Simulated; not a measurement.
# C2H5AlSi: vertical spin-state energies, by script

A script is to give vertical spin-state energies; the system is C2H5AlSi. SMILES: [AlH2][C]1=C[SiH2]1.

Program: an electronic-structure code, driven from Python. Level of theory: r2SCAN0/cc-pVDZ. These are calculated values, not measurements.

## Step 1: Starting point

Bond lengths: Al1–C2 1.911 Å, C2–C3 1.428 Å, C2–Si4 1.705 Å, C3–Si4 1.656 Å, Al1–H5 1.607 Å, Al1–H6 1.665 Å, C3–H7 1.130 Å, Si4–H8 1.462 Å, Si4–H9 1.510 Å. Angles (14 of 15 angles, heavy atoms first): Al1–C2–C3 146.7°, Al1–C2–Si4 150.2°, C3–C2–Si4 63.1°, C2–C3–Si4 66.6°, C2–Si4–C3 50.3°, C2–Al1–H5 123.4°, C2–Al1–H6 120.1°, C2–C3–H7 148.1°, Si4–C3–H7 144.9°, C2–Si4–H8 115.3°, C2–Si4–H9 113.2°, C3–Si4–H8 117.5°, C3–Si4–H9 114.5°, H5–Al1–H6 116.5°.

The script holds or builds the structure itself.

## Step 2: The code

c2h5alsi_spin.py

```python
"""Gap between spin states of C2H5AlSi at one geometry."""

import dft as az

BASIS = "cc-pVDZ"
FUNCTIONAL = "r2scan0"

GEOMETRY = """
Al   -0.44460    1.47580   -1.23360
C     0.09310    0.01290   -0.12810
C     1.04520   -1.02860    0.09360
Si   -0.13330   -0.95720    1.25530
H     0.36190    1.93650   -2.54500
H    -1.82480    2.33360   -0.87090
H     2.01720   -1.51940   -0.20720
H     0.20890   -0.32250    2.52680
H    -1.23500   -1.97740    1.09200
"""


def main() -> None:
    molecule = az.Crystal.molecule()
    for line in GEOMETRY.strip().splitlines():
        symbol, *xyz = line.split()
        molecule = molecule.atom(symbol, [float(v) for v in xyz])

    calculation = (
        molecule.calculation()
        .basis(gaussian=BASIS)
        .functional(FUNCTIONAL)
        .accuracy("high")
    )
    found = {}
    for unpaired in [0, 2]:
        report = calculation.spin("collinear", total=unpaired).run(threads=1, pin="off").report
        s = unpaired / 2
        found[unpaired] = report["free_energy_ev"]
        print(f"2S+1 = {unpaired + 1}: E = {found[unpaired]:.5f} eV, <S^2> = {abs(report['mean_field']['state']['spin_squared']):.3f} (pure state {s * (s + 1):.2f})")
    lowest = min(found, key=found.get)
    for unpaired, e in found.items():
        print(f"multiplicity {unpaired + 1}: {23.060548 * (e - found[lowest]):.1f} kcal/mol above the lowest")


if __name__ == "__main__":
    main()
```

## Step 3: The calls as engine input

The package turns the script's settings into the engine's input (first run):

```yaml
crystal:
  periodic: [false, false, false]
  atoms:
    - { symbol: Al, position_ang: [-0.4446, 1.4758, -1.2336] }
    - { symbol: C, position_ang: [0.0931, 0.0129, -0.1281] }
    - { symbol: C, position_ang: [1.0452, -1.0286, 0.0936] }
    - { symbol: Si, position_ang: [-0.1333, -0.9572, 1.2553] }
    - { symbol: H, position_ang: [0.3619, 1.9365, -2.545] }
    - { symbol: H, position_ang: [-1.8248, 2.3336, -0.8709] }
    - { symbol: H, position_ang: [2.0172, -1.5194, -0.2072] }
    - { symbol: H, position_ang: [0.2089, -0.3225, 2.5268] }
    - { symbol: H, position_ang: [-1.235, -1.9774, 1.092] }
accuracy: high
basis:
  gaussian:
    orbitals: cc-pVDZ
hamiltonian:
  xc: r2scan0
magnetization:
  spin_polarized: true
  initial_magnetization: 0.0
```

## Step 4: Launch

Launch:

```console
> python c2h5alsi_spin.py
```

What it wrote:

```text
2S+1 = 1: E = -16622.88152 eV, <S^2> = 0.000 (pure state 0.00)
2S+1 = 3: E = -16619.97596 eV, <S^2> = 2.014 (pure state 2.00)
multiplicity 1: 0.0 kcal/mol above the lowest
multiplicity 3: 67.0 kcal/mol above the lowest
```

Run time: 2.5 min. Hardware: 1 thread of Arm Neoverse V1, shared host; peak memory 0.72 GiB.

## Step 5: What changed from run to run

The engine's inputs for the other runs:

Run 2, against run 1:

```diff
@@ -21 +21 @@
-  initial_magnetization: 0.0
+  initial_magnetization: 2.0
```

Lines on the test bed's own set-up are left out of the output.

## Step 6: Run by run

From the records of these 2 runs:

```csv
run,2S+1,energy from run 1 (eV),<S²>,SCF cycles,CPU time (s)
1,1,0.0000,0.00,27,33
2,3,2.9056,2.01,55,120
```

## Step 7: Summary of results

| quantity | value |
| --- | --- |
| runs compared | 2 |
| lowest | run 1 (2S+1 = 1) |
| next above it by | 2.906 eV |

**Reading.** In order: multiplicity 1 (+0.00 eV) and multiplicity 3 (+2.91 eV), all at the one geometry. The geometry is a force-field or estimated start, not a minimum of this method, and the basis set is short of its limit. All parts are taken at fixed geometry, without zero-point energy.
